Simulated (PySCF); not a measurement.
**C4H9N3Si: a tour of settings**

Which settings matter for C4H9N3Si (`C=N[Si@](C)(N)CC#N`)?

The runs use PySCF 2.14.0, with density-fitted response routines of our own; the level of theory stands in each step. All values are computed, except where a source is named. Atoms are numbered from 0 throughout.

### 1 The starting structure

17 atoms, charge 0, multiplicity 1; geometry from: GFN2-xTB.

Bonds of the start (Å): C0–N1 1.25, N1–Si2 1.74, Si2–C3 1.90, Si2–N4 1.73, Si2–C5 1.92, C5–C6 1.42, C6–N7 1.15, C0–H8 1.09, C0–H9 1.09, C3–H10 1.09, C3–H11 1.09, C3–H12 1.09, N4–H13 1.01, N4–H14 1.01, C5–H15 1.09, C5–H16 1.09.

### 2 Shielding tensors: OLYP/pcSseg-0

What the job is given:

```
{"job": {"kind": "nmr", "xc": "OLYP", "basis": "pcSseg-0", "pop": false}, "charge": 0, "multiplicity": 1}
C     -1.730702     0.472349     1.733261
N     -1.490490     0.013870     0.596970
Si    -0.141530     0.110273    -0.491192
C      1.157559     1.460957    -0.185729
N     -0.684183     0.223138    -2.126032
C      0.652826    -1.632420    -0.321980
C      1.108728    -1.820830     1.012894
N      1.456583    -1.923920     2.099532
H     -1.071609     1.142921     2.290338
H     -2.661436     0.199671     2.225521
H      0.699303     2.444921    -0.153185
H      1.917552     1.478278    -0.960016
H      1.656805     1.297713     0.765279
H     -0.931320     1.131554    -2.482137
H     -1.356687    -0.454862    -2.447128
H     -0.079946    -2.402406    -0.557187
H      1.491549    -1.729175    -1.009119
```

Method: GIAO OLYP/pcSseg-0 NMR shielding, non-relativistic, gas phase.

Command:

```
$ OMP_NUM_THREADS=1 python probes_run.py task.json out
```

One launch serves the whole session: the jobs run in the order shown.

The log of the run:

```text
coarse grid: 14736 points
cycle   1  E = -610.2603766418  dE =  7.388e-01  |g| = 7.551e-01  |ddm| = 4.758e+00
cycle   2  E = -609.8362876637  dE =  4.241e-01  |g| = 1.534e+00  |ddm| = 3.711e+00
cycle   3  E = -610.3621892854  dE = -5.259e-01  |g| = 4.013e-01  |ddm| = 2.641e+00
cycle   4  E = -610.3980456700  dE = -3.586e-02  |g| = 8.767e-02  |ddm| = 4.529e-01
cycle   5  E = -610.3989747535  dE = -9.291e-04  |g| = 6.100e-02  |ddm| = 1.603e-01
cycle   6  E = -610.3997947776  dE = -8.200e-04  |g| = 1.806e-02  |ddm| = 6.333e-02
cycle   7  E = -610.3998696583  dE = -7.488e-05  |g| = 3.122e-03  |ddm| = 3.207e-02
cycle   8  E = -610.3998717225  dE = -2.064e-06  |g| = 9.737e-04  |ddm| = 4.810e-03
final grid: 138088 points
cycle   9  E = -610.4150911299  dE = -4.081e-05  |g| = 7.155e-03  |ddm| = 3.766e-02
cycle  10  E = -610.4150454785  dE =  4.565e-05  |g| = 1.576e-02  |ddm| = 2.777e-02
cycle  11  E = -610.4150991196  dE = -5.364e-05  |g| = 4.337e-03  |ddm| = 2.061e-02
cycle  12  E = -610.4151031846  dE = -4.065e-06  |g| = 9.126e-04  |ddm| = 4.924e-03
cycle  13  E = -610.4151033384  dE = -1.538e-07  |g| = 4.189e-04  |ddm| = 1.384e-03
cycle  14  E = -610.4151033801  dE = -4.169e-08  |g| = 9.080e-05  |ddm| = 4.771e-04
cycle  15  E = -610.4151033821  dE = -1.994e-09  |g| = 2.080e-05  |ddm| = 1.350e-04
cycle  16  E = -610.4151033822  dE = -8.663e-11  |g| = 6.372e-06  |ddm| = 4.540e-05
converged SCF energy = -610.4151033822

GIAO shielding tensors (ppm)
atom      isotropic    diamagn.    paramagn.     s11        s22        s33       span
  0 C       21.988     251.957    -229.969    -59.395     -8.482    133.842    193.237
  1 N     -147.617     346.013    -493.630   -550.539   -150.274    257.962    808.501
  2 Si     352.828     876.988    -524.161    324.645    342.377    391.461     66.816
  3 C      197.407     262.463     -65.056    194.086    197.014    201.122      7.035
  4 N      247.427     324.793     -77.366    221.282    247.339    273.660     52.378
  5 C      183.541     258.720     -75.180    168.572    181.753    200.298     31.726
  6 C       67.070     281.786    -214.715    -46.349    -42.599    290.159    336.508
  7 N      -17.831     321.890    -339.721   -189.666   -171.351    307.525    497.190
  8 H       23.960      30.403      -6.443     22.834     23.728     25.318      2.484
  9 H       24.163      28.219      -4.057     23.007     23.450     26.031      3.023
 10 H       33.274      32.898       0.376     28.890     30.500     40.434     11.544
 11 H       32.856      32.516       0.341     29.010     30.037     39.523     10.513
 12 H       32.636      33.619      -0.984     27.781     31.091     39.035     11.254
 13 H       33.240      31.815       1.426     26.180     29.373     44.168     17.988
 14 H       33.198      31.817       1.381     25.742     29.280     44.572     18.830
 15 H       31.472      32.339      -0.866     26.283     30.878     37.256     10.973
 16 H       31.739      32.435      -0.695     26.775     30.558     37.885     11.109
```

Wall time 17 s (1 thread of Arm Neoverse V1, shared host); peak memory 0.49 GiB.

The references, computed at this level on geometries of the same kind, shield at (ppm): 1H TMS 33.33, 13C TMS 190.0, 29Si TMS 332.3, 15N NH3 263.3. Their shielding less the atom's gives the shift. The references are single molecules in the gas phase, so shifts against H2O, NH3, PH3, H3PO4 or CFCl3 are not on the usual liquid scales and can be off by tens of ppm. Atoms listed in one row are averaged.

```tsv
atoms	environment	σ (ppm)	δ (ppm)
C0	C=N carbon	22.0	168.0
C6	nitrile carbon	67.1	123.0
C5	sp3 CH2 bonded to Si, α to a nitrile	183.5	6.5
C3	methyl carbon bonded to Si	197.4	-7.4
H8	hydrogen on a C=N carbon	23.96	9.37
H9	hydrogen on a C=N carbon	24.16	9.17
H15	hydrogen on an sp3 CH2 bonded to Si, α to a nitrile	31.47	1.86
H16	hydrogen on an sp3 CH2 bonded to Si, α to a nitrile	31.74	1.59
H10, H11, H12	hydrogen on a methyl carbon bonded to Si	32.92	0.41
H13, H14	hydrogen on a nitrogen bonded to Si	33.22	0.11
N1	imine nitrogen	-147.6	411.0
N7	nitrile nitrogen	-17.8	281.2
N4	nitrogen bonded to Si, 2 H	247.4	15.9
Si2	silicon bonded to 2 C, 2 N	352.8	-20.6
```

### 3 Shielding tensors: PBE0/pcSseg-1

Settings changed since step 2:

```diff
@@ -1,2 +1,2 @@
-{"job": {"kind": "nmr", "xc": "OLYP", "basis": "pcSseg-0", "pop": false}, "charge": 0, "multiplicity": 1}
+{"job": {"kind": "nmr", "xc": "PBE0", "basis": "pcSseg-1", "pop": false, "scf": {"guess": "atom"}, "grid": 1}, "charge": 0, "multiplicity": 1}
 C     -1.730702     0.472349     1.733261
```

With the program's defaults for keys left out, this is: GIAO PBE0/pcSseg-1 NMR shielding, non-relativistic, gas phase.

The log of the run:

```text
final grid: 64744 points
cycle   1  E = -610.5012009700  dE =  2.234e+00  |g| = 1.608e+00  |ddm| = 4.018e+00
cycle   2  E = -610.1592307286  dE =  3.420e-01  |g| = 1.951e+00  |ddm| = 3.333e+00
cycle   3  E = -611.0204219480  dE = -8.612e-01  |g| = 4.793e-01  |ddm| = 2.399e+00
cycle   4  E = -611.0700197048  dE = -4.960e-02  |g| = 1.084e-01  |ddm| = 3.584e-01
cycle   5  E = -611.0713839020  dE = -1.364e-03  |g| = 7.338e-02  |ddm| = 1.169e-01
cycle   6  E = -611.0725087754  dE = -1.125e-03  |g| = 1.602e-02  |ddm| = 5.760e-02
cycle   7  E = -611.0725604613  dE = -5.169e-05  |g| = 4.635e-03  |ddm| = 1.411e-02
cycle   8  E = -611.0725648814  dE = -4.420e-06  |g| = 9.965e-04  |ddm| = 4.262e-03
cycle   9  E = -611.0725650957  dE = -2.143e-07  |g| = 2.603e-04  |ddm| = 1.070e-03
cycle  10  E = -611.0725651114  dE = -1.569e-08  |g| = 5.918e-05  |ddm| = 2.632e-04
cycle  11  E = -611.0725651120  dE = -6.542e-10  |g| = 2.801e-05  |ddm| = 6.879e-05
converged SCF energy = -611.0725651120

GIAO shielding tensors (ppm)
atom      isotropic    diamagn.    paramagn.     s11        s22        s33       span
  0 C       13.780     253.687    -239.906    -75.424    -13.644    130.409    205.832
  1 N     -161.380     334.862    -496.242   -549.839   -183.336    249.035    798.875
  2 Si     364.553     882.308    -517.756    338.994    352.929    401.735     62.741
  3 C      194.507     258.059     -63.552    190.666    194.572    198.284      7.618
  4 N      239.527     318.438     -78.911    217.988    236.003    264.589     46.601
  5 C      182.906     258.407     -75.501    169.790    182.829    196.100     26.310
  6 C       64.066     261.984    -197.917    -51.560    -47.342    291.101    342.662
  7 N      -24.671     341.726    -366.397   -200.622   -180.049    306.657    507.278
  8 H       23.001      32.339      -9.338     21.102     21.784     26.118      5.016
  9 H       23.080      28.785      -5.705     21.623     23.019     24.599      2.976
 10 H       31.747      32.239      -0.492     27.492     28.500     39.247     11.755
 11 H       31.437      31.607      -0.170     27.241     28.634     38.437     11.196
 12 H       31.129      33.816      -2.687     26.328     29.178     37.881     11.553
 13 H       30.858      31.256      -0.397     23.756     27.199     41.620     17.864
 14 H       30.828      31.197      -0.369     23.436     26.884     42.165     18.729
 15 H       30.049      30.482      -0.433     24.997     29.002     36.147     11.150
 16 H       30.341      30.347      -0.006     25.864     28.762     36.397     10.533
```

Wall time 20 s (1 thread of Arm Neoverse V1, shared host); peak memory 0.82 GiB.

In short: δ C0 173.1, C6 122.9, C5 4.0, C3 -7.6, H8 8.72, H9 8.64 ppm.

### 4 Indirect couplings: PBE0/6-31G in water

Settings changed since step 3:

```diff
@@ -1,2 +1,2 @@
-{"job": {"kind": "nmr", "xc": "PBE0", "basis": "pcSseg-1", "pop": false, "scf": {"guess": "atom"}, "grid": 1}, "charge": 0, "multiplicity": 1}
+{"job": {"kind": "j", "xc": "PBE0", "basis": "6-31G", "solvent": "water", "scf": {"conv": 1e-11}}, "charge": 0, "multiplicity": 1}
 C     -1.730702     0.472349     1.733261
```

With the program's defaults for keys left out, this is: PBE0/6-31G indirect spin-spin coupling, non-relativistic, IEF-PCM water.

The log of the run:

```text
final grid: 138088 points
cycle   1  E = -610.8667513250  dE =  1.032e+00  |g| = 6.594e-01  |ddm| = 4.066e+00
cycle   2  E = -610.7369093295  dE =  1.298e-01  |g| = 1.016e+00  |ddm| = 1.672e+00
cycle   3  E = -610.9631304255  dE = -2.262e-01  |g| = 1.837e-01  |ddm| = 1.014e+00
cycle   4  E = -610.9706969540  dE = -7.567e-03  |g| = 4.477e-02  |ddm| = 1.763e-01
cycle   5  E = -610.9710471156  dE = -3.502e-04  |g| = 2.030e-02  |ddm| = 5.262e-02
cycle   6  E = -610.9711407219  dE = -9.361e-05  |g| = 4.908e-03  |ddm| = 1.985e-02
cycle   7  E = -610.9711461622  dE = -5.440e-06  |g| = 1.263e-03  |ddm| = 5.680e-03
cycle   8  E = -610.9711464849  dE = -3.227e-07  |g| = 3.967e-04  |ddm| = 1.536e-03
cycle   9  E = -610.9711465256  dE = -4.066e-08  |g| = 6.497e-05  |ddm| = 5.105e-04
cycle  10  E = -610.9711465266  dE = -9.791e-10  |g| = 2.238e-05  |ddm| = 8.966e-05
cycle  11  E = -610.9711465267  dE = -1.485e-10  |g| = 2.430e-06  |ddm| = 3.451e-05
cycle  12  E = -610.9711465267  dE = -2.956e-12  |g| = 1.144e-06  |ddm| = 3.708e-06
converged SCF energy = -610.9711465267

Indirect spin-spin couplings (Hz)
  i      j    bonds     total        FC       PSO       DSO        SD
  0 C    1 N    1    -11.977   -18.209     7.708    -0.080    -1.397
  0 C    2 Si   2      1.967     2.031    -0.010     0.043    -0.096
  0 C    3 C    3      0.146     0.176    -0.019    -0.010         -
  0 C    4 N    3     -0.484    -0.558     0.002     0.035     0.038
  0 C    5 C    3      2.654     2.620     0.077    -0.042         -
  0 C    6 C    4     -0.179    -0.181    -0.015     0.017         -
  0 C    8 H    1    168.358   168.048    -0.517     0.828         -
  0 C    9 H    1    176.331   175.978    -0.434     0.787         -
  0 C   11 H    4     -0.280    -0.015     0.043    -0.307         -
  0 C   13 H    4     -0.531    -0.311     0.034    -0.254         -
  0 C   14 H    4     -0.535    -0.308     0.072    -0.299         -
  0 C   15 H    4     -0.313    -0.212     0.085    -0.186         -
  0 C   16 H    4      0.508     0.756     0.112    -0.360         -
  1 N    2 Si   1      2.137     3.843    -2.012     0.063     0.243
  1 N    3 C    2     -0.015    -0.028     0.091     0.011    -0.088
  1 N    4 N    2      1.162     1.180    -0.072    -0.001     0.055
  1 N    5 C    2     -4.816    -4.901     0.038    -0.016     0.062
  1 N    6 C    3      0.289     0.311    -0.002    -0.024     0.004
  1 N    8 H    2      5.270     3.639     1.542     0.200    -0.110
  1 N    9 H    2     -5.893    -7.478     1.524     0.179    -0.118
  1 N   10 H    3      0.124     0.032     0.074     0.009     0.009
  1 N   11 H    3     -0.585    -0.768     0.044     0.161    -0.021
  1 N   12 H    3      0.281     0.156     0.108     0.023    -0.006
  1 N   13 H    3      0.975     0.860     0.032     0.062     0.021
  1 N   14 H    3      0.607     0.594     0.073    -0.018    -0.042
  1 N   15 H    3     -0.386    -0.359     0.016    -0.070     0.027
  1 N   16 H    3     -1.556    -1.689    -0.005     0.146    -0.008
  2 Si   3 C    1    -64.442   -65.266     1.954    -0.117    -1.013
  2 Si   4 N    1     18.000    20.224    -2.553     0.050     0.279
  2 Si   5 C    1    -64.669   -64.399     1.025    -0.139    -1.156
  2 Si   6 C    2      4.760     4.681    -0.033    -0.054     0.166
  2 Si   7 N    3      2.132     2.062    -0.100    -0.010     0.181
  2 Si   8 H    3     -9.894    -9.863     0.009     0.004    -0.045
  2 Si   9 H    3    -20.365   -20.517    -0.102     0.300    -0.046
  2 Si  10 H    2      9.256     9.069     0.319     0.004    -0.136
  2 Si  11 H    2      7.417     7.170     0.327     0.014    -0.095
  2 Si  12 H    2      8.562     8.394     0.315    -0.018    -0.129
  2 Si  13 H    2     -0.068    -1.173     0.908     0.232    -0.035
  2 Si  14 H    2      3.434     2.320     0.875     0.226     0.012
  2 Si  15 H    2     10.899    10.900     0.126    -0.030    -0.097
  2 Si  16 H    2      9.691     9.628     0.191    -0.032    -0.095
  3 C    4 N    2     -4.151    -4.263     0.102     0.006     0.004
  3 C    5 C    2      3.816     3.893    -0.077    -0.000         -
  3 C    6 C    3     -0.004    -0.020    -0.014     0.030         -
  3 C    8 H    4      1.075     0.916    -0.022     0.180         -
  3 C    9 H    4      0.671     0.849     0.088    -0.267         -
  3 C   10 H    1    135.460   133.147     1.522     0.791         -
  3 C   11 H    1    140.752   138.495     1.468     0.789         -
  3 C   12 H    1    135.892   133.554     1.525     0.813         -
  3 C   13 H    3      0.122     0.119    -0.014     0.017         -
  3 C   14 H    3      5.384     5.798     0.096    -0.510         -
  3 C   15 H    3      2.766     3.033     0.112    -0.378         -
  3 C   16 H    3      0.148     0.095     0.017     0.036         -
  4 N    5 C    2     -5.656    -5.693     0.041    -0.004    -0.001
  4 N    6 C    3     -2.178    -2.188    -0.012     0.022    -0.000
  4 N    9 H    4      0.275     0.183    -0.010     0.107    -0.006
  4 N   10 H    3      0.454     0.419    -0.007     0.027     0.015
  4 N   11 H    3     -0.197    -0.178    -0.014    -0.015     0.009
  4 N   12 H    3     -3.609    -3.742    -0.030     0.168    -0.006
  4 N   13 H    1    -72.715   -69.538    -2.551    -0.392    -0.233
  4 N   14 H    1    -71.763   -68.603    -2.546    -0.395    -0.219
  4 N   15 H    3      0.003     0.034    -0.029    -0.019     0.016
  4 N   16 H    3     -0.011     0.025    -0.013    -0.017    -0.007
  5 C    6 C    1     64.438    66.188    -2.032     0.282         -
  5 C    7 N    2      3.728     3.238     0.540     0.059    -0.109
  5 C    8 H    4     -1.164    -1.060     0.040    -0.144         -
  5 C    9 H    4     -1.079    -0.947     0.071    -0.203         -
  5 C   10 H    3      4.694     4.960     0.082    -0.348         -
  5 C   11 H    3     -0.306    -0.306    -0.009     0.009         -
  5 C   12 H    3      0.322     0.289    -0.022     0.055         -
  5 C   13 H    3      6.780     7.119     0.113    -0.452         -
  5 C   14 H    3     -0.278    -0.349     0.024     0.047         -
  5 C   15 H    1    155.378   153.103     1.220     1.055         -
  5 C   16 H    1    157.224   154.976     1.206     1.042         -
  6 C    7 N    1    -17.057   -13.312     1.047    -0.045    -4.748
  6 C   10 H    4     -0.358    -0.220     0.048    -0.186         -
  6 C   13 H    4      1.082     1.325     0.090    -0.333         -
  6 C   14 H    4     -0.292    -0.179     0.065    -0.177         -
  6 C   15 H    2    -12.237   -12.101    -0.179     0.043         -
  6 C   16 H    2    -11.759   -11.616    -0.169     0.027         -
  7 N   15 H    3     -2.767    -2.920    -0.105     0.181     0.077
  7 N   16 H    3     -2.698    -2.860    -0.103     0.183     0.081
  8 H    9 H    2     13.186    14.904     1.283    -3.002         -
  8 H   10 H    5      0.475    -0.067    -0.358     0.899         -
  8 H   11 H    5     -0.409     0.141     0.251    -0.801         -
  8 H   12 H    5      0.689    -0.110    -0.498     1.297         -
  8 H   13 H    5     -0.447     0.175     0.135    -0.757         -
  8 H   14 H    5     -0.907     0.075     0.290    -1.272         -
  8 H   15 H    5     -0.578     0.119     0.277    -0.974         -
  8 H   16 H    5     -1.070    -0.318     0.319    -1.071         -
  9 H   10 H    5     -0.627    -0.071     0.251    -0.807         -
  9 H   11 H    5     -0.765     0.142     0.408    -1.315         -
  9 H   12 H    5     -0.689    -0.121     0.264    -0.832         -
  9 H   13 H    5     -0.627     0.069     0.216    -0.912         -
  9 H   14 H    5     -0.538     0.013     0.147    -0.698         -
  9 H   15 H    5     -0.335     0.042     0.121    -0.498         -
  9 H   16 H    5     -1.026    -0.163     0.417    -1.280         -
 10 H   11 H    2    -21.052   -19.945     1.083    -2.190         -
 10 H   12 H    2    -21.002   -19.928     1.046    -2.120         -
 10 H   13 H    4      0.319    -0.127    -0.281     0.727         -
 10 H   14 H    4     -1.822    -0.572     0.422    -1.672         -
 10 H   15 H    4      0.220     1.347     0.499    -1.626         -
 10 H   16 H    4     -0.945    -0.129     0.398    -1.213         -
 11 H   12 H    2    -20.783   -19.681     1.031    -2.132         -
 11 H   14 H    4     -1.401    -0.218     0.414    -1.597         -
 11 H   15 H    4     -0.969    -0.174     0.417    -1.212         -
 11 H   16 H    4      0.592     0.055    -0.282     0.819         -
 12 H   13 H    4     -1.143    -0.125     0.413    -1.431         -
 12 H   14 H    4      1.092     2.550     0.511    -1.968         -
 12 H   15 H    4     -1.029    -0.173     0.441    -1.298         -
 13 H   14 H    2    -13.996   -12.006     2.189    -4.179         -
 13 H   15 H    4     -1.485    -0.305     0.474    -1.655         -
 13 H   16 H    4     -1.456    -0.448     0.387    -1.394         -
 14 H   15 H    4      0.709    -0.042    -0.351     1.102         -
 14 H   16 H    4     -0.205    -0.008     0.119    -0.315         -
 15 H   16 H    2    -23.152   -22.420     1.114    -1.845         -
```

It took 27 s on 1 thread of Arm Neoverse V1, shared host; peak memory 0.78 GiB.

This basis has no tight s functions, so the Fermi-contact terms are rough.

Beyond four bonds or across contacts, the largest of 1 Hz or more: H8–H16 -1.1 Hz, H9–H16 -1.0 Hz.

Couplings of 1 Hz or more over one to four bonds, nine at most for each number, with means over like pairs (isotopes 13C, 1H, 15N, 29Si):

```tsv
pair	bonds	J (Hz)	Fermi contact (Hz)	dihedral (°)
C0–H9	1	176.3	176.0	–
C0–H8	1	168.4	168.0	–
C5–H16	1	157.2	155.0	–
C5–H15	1	155.4	153.1	–
C3–H10	1	137.4	135.1	–
N4–H13	1	-72.2	-69.1	–
Si2–C5	1	-64.7	-64.4	–
Si2–C3	1	-64.4	-65.3	–
C5–C6	1	64.4	66.2	–
H15–H16	2	-23.2	-22.4	–
H10–H11	2	-20.9	-19.9	–
H13–H14	2	-14.0	-12.0	–
H8–H9	2	13.2	14.9	–
C6–H15	2	-12.2	-12.1	–
C6–H16	2	-11.8	-11.6	–
Si2–H15	2	10.9	10.9	–
Si2–H16	2	9.7	9.6	–
Si2–H10	2	8.4	8.2	–
Si2–H9	3	-20.4	-20.5	-176
Si2–H8	3	-9.9	-9.9	4
C5–H13	3	3.3	3.4	–
N7–H15	3	-2.8	-2.9	–
C3–H15	3	2.8	3.0	-177
C3–H13	3	2.8	3.0	–
N7–H16	3	-2.7	-2.9	–
C0–C5	3	2.7	2.6	105
N4–C6	3	-2.2	-2.2	-179
C5–H8	4	-1.2	-1.1	–
C5–H9	4	-1.1	-0.9	–
C3–H8	4	1.1	0.9	–
```

Means hide unlike values in this fixed geometry: C5–H13 from -0.3 to 6.8 Hz; C3–H13 from 0.1 to 5.4 Hz. They hold only if the pairs exchange fast.

The spin-dipole term was solved for some atoms only; pairs without it lack that part.

Quadrupole couplings from the field gradients of the same density:

```tsv
atom	isotope	eQq/h (MHz)	η
N1	14N	-4.680	0.55
N4	14N	-4.132	0.19
N7	14N	-2.727	0.14
```

Joined with the shifts from before (OLYP/pcSseg-0, unscaled), the couplings predict the line list below for 600 MHz.

1H NMR δ 9.37 (dd, J = 13.2, 1.1 Hz, 1H), 9.17 (dd, J = 13.2, 1.0 Hz, 1H), 1.86 (d, J = 23.2 Hz, 1H), 1.59 (dt, J = 23.2, 1.0 Hz, 1H), 0.41 (s, 3H), 0.11 (br s, 2H).

[end of part 1 of 2]
